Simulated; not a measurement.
# Ba3C2: a trial structure relaxed

Where does Ba3C2 go from the start given, Zr3Ga2 type (P4/mbm, No. 127)?

Method: DFT PBE, scalar-relativistic, plane waves, PAW.

3 further runs of the same task are left out: 1 that didn't finish, 2 set aside as unsound or not needed.

**1. The structure to begin with**

The structure is tetragonal, space group P4/mbm (No. 127). The conventional cell has a = 8.441 Å, b = 8.441 Å, c = 4.241 Å, α = 90.00°, β = 90.00°, γ = 90.00°. Ba (site symmetry 4/m) has 4 C at 3.36 Å and 8 Ba at 3.75 Å as nearest neighbours. Ba (site symmetry m2m) has 6 C at 3.19 to 3.34 Å as nearest neighbours. C (site symmetry m2m) is surrounded by 1 C at 2.86 Å and 8 Ba at 3.19 to 3.36 Å.

As a file:

```cif
data_structure
_symmetry_space_group_name_H-M 'P4/mbm'
_symmetry_Int_Tables_number 127
_cell_length_a 8.4408
_cell_length_b 8.4408
_cell_length_c 4.2405
_cell_angle_alpha 90.000
_cell_angle_beta 90.000
_cell_angle_gamma 90.000
_cell_volume 302.13
loop_
_atom_site_label
_atom_site_type_symbol
_atom_site_symmetry_multiplicity
_atom_site_Wyckoff_symbol
_atom_site_fract_x
_atom_site_fract_y
_atom_site_fract_z
_atom_site_occupancy
Ba1 Ba 2 a 0.00000 0.00000 0.00000 1
Ba2 Ba 4 h 0.18000 0.68000 0.50000 1
C1 C 4 g 0.38000 0.88000 0.00000 1
```

This is candidate A: Zr3Ga2 type (P4/mbm, No. 127).

**2. Probe: one point at the start (candidate A)**

Input file input.yaml:

```yaml
crystal:
  lattice:
    - [8.4408406296, 0.0, 0.0]
    - [0.0, 8.4408406296, 0.0]
    - [0.0, 0.0, 4.2405202891]
  atoms:
    - { symbol: Ba, position: [0.0, 0.0, 0.0] }
    - { symbol: Ba, position: [0.5, 0.5, 0.0] }
    - { symbol: Ba, position: [0.18, 0.68, 0.5] }
    - { symbol: Ba, position: [0.32, 0.18, 0.5] }
    - { symbol: Ba, position: [0.82, 0.32, 0.5] }
    - { symbol: Ba, position: [0.68, 0.82, 0.5] }
    - { symbol: C, position: [0.38, 0.88, 0.0] }
    - { symbol: C, position: [0.12, 0.38, 0.0] }
    - { symbol: C, position: [0.62, 0.12, 0.0] }
    - { symbol: C, position: [0.88, 0.62, 0.0] }
basis:
  ecutwfc: 420
kpoints:
  mp_grid: { grid: [2, 2, 4] }
hamiltonian:
  xc: pbe
scf:
  occupations: { method: gaussian, width: 0.1 }
  lower_state_search: "off"
output:
  forces: true
  stress: true
  eigenvalues: true
```

Command:

```sh
$ dft run input.yaml --threads 1 --pin off --max-ram 2560MiB --backend cpu --events-out ev --progress --plain --runs-dir out
```

Log (excerpt; [...] marks lines left out):

```text
[...]
SCF converged after 8 iterations
Free energy (F): -36688.395334 eV
[...]
E sigma→0 (E₀):  -36688.366320 eV
Entropy (-TS):   -0.058028 eV (-5.803 meV/atom)
Fermi energy:    8.071581 eV
[...]
--- Forces (eV/Å), atoms counted from 1 ---
  atom   1  Ba    -0.00000000    -0.00000000     0.00000000
  atom   2  Ba    -0.00000000    -0.00000000    -0.00000000
  atom   3  Ba    -0.80635208    -0.80635208    -0.00000000
  atom   4  Ba     0.80635208    -0.80635208    -0.00000000
  atom   5  Ba     0.80635208     0.80635208     0.00000000
  atom   6  Ba    -0.80635208     0.80635208     0.00000000
  atom   7  C      0.10624312     0.10624312     0.00000000
  atom   8  C     -0.10624312     0.10624312    -0.00000000
[...]
--- Stress (GPa, compression-positive) ---
       -6.369881       0.000000       0.000000
        0.000000      -6.369881       0.000000
        0.000000       0.000000      -0.446236
  P = ⅓ Tr σ = -4.3953 GPa (-43.953 kbar)
--- Band table (eV; the first three rows and the last of 9) ---
[...]
```

Wall time 11 s (1 thread of Arm Neoverse V1, shared host); peak memory 0.51 GiB.

From the probe: pressure -4.4 GPa, largest force 1.14 eV/Å, gap on this mesh none (metal). With stress or forces this large, a rough relaxation on a coarse mesh goes ahead of the careful one.

(Part 1 of 4 ends here.)
